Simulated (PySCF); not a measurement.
**singlet CaBr+ at 6 levels**

Aim: a comparison of 6 runs (B2PLYP/cc-pVTZ, M06-2X/cc-pVTZ, M06-L/cc-pVTZ, PBE/cc-pVTZ, revPBE/cc-pVTZ, CCSD(T)/cc-pVTZ) of singlet CaBr+. 

Program for the calculation: PySCF 2.14.0.

10 further runs of the same task are left out: 7 that didn't finish, 3 set aside as unsound or not needed.

**1. The structure to begin with**

CaBr+ has 2 atoms, charge +1, and is taken as a singlet. SMILES of the parent species: `[Ca][Br]`. Geometry: a GFN2-xTB relaxation, a rough one for these elements and not checked as a minimum. That shape belongs to the parent species and isn't relaxed for this state.

Bond lengths: Ca1–Br2 2.633 Å.

**2. A single-point energy at B2PLYP/cc-pVTZ (run 1)**

File calc.py:

```python
from pyscf import gto, dft, mp

mol = gto.M(
    atom='Ca 0.000000 0.000000 0.000000; Br 0.000000 0.000000 2.632710',
    max_memory=1860,
    charge=1,
    spin=0,
    basis='cc-pvtz',
    verbose=4,
)

mf = dft.RKS(mol, xc='0.53*HF + 0.47*B88, 0.73*LYP')
mf.grids.level = 5
mf.conv_tol = 1e-10
mf.kernel()
if not mf.converged:
    mf = mf.newton().run(mf.mo_coeff, mf.mo_occ)

pt = mp.MP2(mf, frozen=14).run()
e_final = mf.e_tot + 0.27 * pt.e_corr
print('PT2 part  %.8f' % (0.27 * pt.e_corr))
print(f'total energy: {e_final:.8f} hartree')
```

Launch:

```bash
$ OMP_NUM_THREADS=1 python calc.py
```

The log of the run:

```text
PySCF version 2.14.0

[INPUT] num. atoms = 2
[INPUT] num. electrons = 54
[INPUT] charge = 1
[INPUT] spin (= nelec alpha-beta = 2S) = 0
[INPUT] symmetry False subgroup None
[INPUT] Mole.unit = angstrom
[INPUT] Symbol           X                Y                Z      unit          X                Y                Z       unit  Magmom
[INPUT]  1 Ca     0.000000000000   0.000000000000   0.000000000000 AA    0.000000000000   0.000000000000   0.000000000000 Bohr   0.0
[INPUT]  2 Br     0.000000000000   0.000000000000   2.632710000000 AA    0.000000000000   0.000000000000   4.975100865404 Bohr   0.0

nuclear repulsion = 140.700664958921
number of shells = 20
number of NR pGTOs = 210
number of NR cGTOs = 86
basis = cc-pvtz
ecp = {}

[... 55 lines left out ...]
converged SCF energy = -3250.96332871131
[... 1 line left out ...]
******** <class 'pyscf.mp.mp2.RMP2'> ********
nocc = 13, nmo = 72
frozen orbitals 14
E(RMP2) = -3251.43415811553  E_corr = -0.470829404217253
E(SCS-RMP2) = -3251.40586337257  E_corr = -0.44253466126106
E_corr(same-spin) = -0.141300719768819
E_corr(oppo-spin) = -0.329528684448434
PT2 part  -0.12712394
total energy: -3251.09045265 hartree
```

Run time: 8.7 s. Hardware: 1 thread of Arm Neoverse V2, shared host; peak memory 0.4 GiB.

**3. A single-point energy at M06-2X/cc-pVTZ (run 2)**

File geometry.xyz:

```xyz
2

Ca     0.000000     0.000000     0.000000
Br     0.000000     0.000000     2.632710
```

File job.py:

```python
from pyscf import gto, dft

system = gto.Mole()
system.atom = 'geometry.xyz'
system.spin = 0
system.verbose = 4
system.charge = 1
system.max_memory = 1860
system.basis = 'cc-pvtz'
system.build()

mf = dft.RKS(system, xc='m06-2x')
mf.conv_tol = 1e-10
mf.grids.level = 5
mf.kernel()
if not mf.converged:
    mf = mf.newton().run(mf.mo_coeff, mf.mo_occ)

energy = mf.e_tot
print('Final energy', energy)
```

Launch:

```bash
$ OMP_NUM_THREADS=1 python job.py
```

The log of the run:

```text
PySCF version 2.14.0

[INPUT] num. atoms = 2
[INPUT] num. electrons = 54
[INPUT] charge = 1
[INPUT] spin (= nelec alpha-beta = 2S) = 0
[INPUT] symmetry False subgroup None
[INPUT] Mole.unit = angstrom
[INPUT] Symbol           X                Y                Z      unit          X                Y                Z       unit  Magmom
[INPUT]  1 Ca     0.000000000000   0.000000000000   0.000000000000 AA    0.000000000000   0.000000000000   0.000000000000 Bohr   0.0
[INPUT]  2 Br     0.000000000000   0.000000000000   2.632710000000 AA    0.000000000000   0.000000000000   4.975100865404 Bohr   0.0

nuclear repulsion = 140.700664958921
number of shells = 20
number of NR pGTOs = 210
number of NR cGTOs = 86
basis = cc-pvtz
ecp = {}

[... 54 lines left out ...]
converged SCF energy = -3251.67482703541
Final energy -3251.6748270354083
```

It took 14 s on 1 thread of Arm Neoverse V2, shared host; peak memory 0.43 GiB.

Runs 3 to 4 aren't shown in full; the table further down has their settings and results.

**4. The energy at revPBE/cc-pVTZ (run 5)**

File input.py:

```python
from pyscf import gto, dft

molecule = gto.M(
    atom=[
    ('Ca', (0.000000, 0.000000, 0.000000)),
    ('Br', (0.000000, 0.000000, 2.632710)),
],
    charge=1,
    verbose=3,
    basis='cc-pvtz',
    max_memory=1860,
)

mf = dft.RKS(molecule, xc='revpbe')
mf.grids.level = 5
mf.conv_tol = 1e-10
mf.kernel()
if not mf.converged:
    mf = mf.newton().run(mf.mo_coeff, mf.mo_occ)

energy = mf.e_tot
print(f'total energy: {energy:.8f} hartree')
```

Launch:

```bash
$ OMP_NUM_THREADS=1 python input.py
```

The log of the run:

```text
converged SCF energy = -3251.32062752241
total energy: -3251.32062752 hartree
```

Wall time 8.4 s (1 thread of Arm Neoverse V2, shared host); peak memory 0.4 GiB.

**5. The energy at CCSD(T)/cc-pVTZ (run 6)**

File input.py:

```python
from pyscf import gto, cc

molecule = gto.M(
    atom='Ca 0.000000 0.000000 0.000000; Br 0.000000 0.000000 2.632710',
    max_memory=1860,
    basis='cc-pvtz',
    verbose=3,
    charge=1,
)

mf = molecule.RHF()
mf.conv_tol = 1e-10
mf.kernel()
if not mf.converged:
    mf = mf.newton().run(mf.mo_coeff, mf.mo_occ)

mycc = cc.CCSD(mf, frozen=14)
mycc.kernel()
e_t = mycc.ccsd_t()
e_tot = mycc.e_tot + e_t
print(f'total energy: {e_tot:.8f} hartree')
```

Launch:

```bash
$ OMP_NUM_THREADS=1 python input.py
```

The log of the run:

```text
converged SCF energy = -3249.11039897108
E(CCSD) = -3249.520771387513  E_corr = -0.4103724164287315
CCSD(T) correction = -0.0118752316973544
total energy: -3249.53264662 hartree
```

Run time: 23 s. Hardware: 1 thread of Arm Neoverse V2, shared host; peak memory 0.37 GiB.

**6. The series**

| run | level | frozen core orbitals | integration grid | energy (Eh) | HOMO energy (eV) | LUMO energy (eV) | HOMO–LUMO gap (eV) | wall time |
| --- | --- | --- | --- | --- | --- | --- | --- | --- |
| 1 | B2PLYP/cc-pVTZ | 14 | 5 | -3251.090453 | -12.80 | -6.92 | 5.88 | 8.7 s |
| 2 | M06-2X/cc-pVTZ | – | 5 | -3251.674827 | -13.00 | -7.20 | 5.81 | 14 s |
| 3 | M06-L/cc-pVTZ | – | 5 | -3251.541858 | -10.82 | -7.29 | 3.53 | 14 s |
| 4 | PBE/cc-pVTZ | – | 5 | -3251.032532 | -10.92 | -8.10 | 2.82 | 8.4 s |
| 5 | revPBE/cc-pVTZ | – | 5 | -3251.320628 | -10.85 | -8.10 | 2.76 | 8.4 s |
| 6 | CCSD(T)/cc-pVTZ | 14 | – | -3249.532647 | -14.40 | -5.62 | 8.78 | 23 s |

**7. Outcome**

| quantity | value |
| --- | --- |
| run 6: total energy | -3249.53265 Eh |
| run 6: HOMO energy (Hartree–Fock orbitals) | -14.40 eV |
| run 6: LUMO energy (Hartree–Fock orbitals) | -5.62 eV |
| run 6: HOMO–LUMO gap (Hartree–Fock orbitals) | 8.78 eV |
| run 6: correlation energy (14 core orbitals frozen) | -422.2 mEh |
| run 6: (T) correction | -11.88 mEh |
| run 6: T1 diagnostic | 0.008 |

What this shows: Over runs 1, 2, 3, 4, 5 the HOMO–LUMO gap runs from 2.76 eV (revPBE/cc-pVTZ) to 5.88 eV (B2PLYP/cc-pVTZ). A double hybrid's value is that of its SCF part. Totals of different functionals can't be ranked against each other. All runs together took 77 s, the longest 23 s.
